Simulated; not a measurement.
# TlBiS2: the cost of one run

Computed with an electronic-structure code (DFT PBEsol, scalar-relativistic, unless a step's input says otherwise).

### 1 The starting structure

Symmetry: R-3m, No. 166, trigonal system. The conventional cell has a = 4.104 Å, b = 4.104 Å, c = 21.872 Å, α = 90.00°, β = 90.00°, γ = 120.00°. Around Tl (site symmetry -3m) lie 6 S at 3.16 Å. Around Bi (site symmetry -3m) lie 6 S at 2.83 Å. S (site symmetry 3m) has 3 Bi at 2.83 Å and 3 Tl at 3.16 Å as nearest neighbours.

As a file:

```xyz
4
Lattice="2.0520 1.1848 7.2907 -2.0520 1.1848 7.2907 0.0000 -2.3695 7.2907" Properties=species:S:1:pos:R:3 pbc="T T T"
Tl    0.0000    0.0000   10.9360
Bi    0.0000    0.0000    0.0000
S     0.0000    0.0000    5.7392
S     0.0000    0.0000   16.1328
```

Atoms are numbered in the order of the input: Tl1, Bi2, S3, S4.

### 2 The deformed structure

Space group R-3m before, R-3m after.

### 3 All-electron LAPW

File input.yaml:

```yaml
crystal:
  lattice:
    - [2.0725694374, 1.1965985225, 7.29067]
    - [-2.0725694374, 1.1965985225, 7.29067]
    - [0.0, -2.3931970452, 7.29067]
  atoms:
    - { symbol: Tl, position: [0.5, 0.5, 0.5] }
    - { symbol: Bi, position: [0.0, 0.0, 0.0] }
    - { symbol: S, position: [0.2624, 0.2624, 0.2624] }
    - { symbol: S, position: [0.7376, 0.7376, 0.7376] }
kpoints:
  mp_grid: { grid: [8, 8, 8] }
  band_path:
    path:
      - [0.0, 0.0, 0.0]
      - [0.5, 0.5, 0.5]
      - [0.8153748034, 0.1846251966, 0.5]
      - [0.5, -0.1846251966, 0.1846251966]
      - [0.5, 0.0, 0.0]
      - [0.0, 0.0, 0.0]
      - [0.3423125983, -0.3423125983, 0.0]
      - [0.6576874017, 0.0, 0.3423125983]
      - [0.5, 0.0, 0.5]
    npoints: 5
scf:
  occupations: { method: fermi_dirac, width: 0.03 }
hamiltonian:
  xc: pbesol
  pseudopotentials: { kind: all_electron, lapw: { basis_error: 0.001 } }
output:
  forces: true
  stress: true
  eigenvalues: true
```

The run is started by

```
$ dft run input.yaml --threads 1 --pin off --max-ram 4096MiB --backend cpu --events-out ev --progress --plain --runs-dir out
```

What time and memory should one allow on 1 thread of Intel Xeon Platinum 8259CL at 2.50GHz (Skylake/Cascade Lake), shared host?

About 98 s, with a peak of 0.72 GiB.
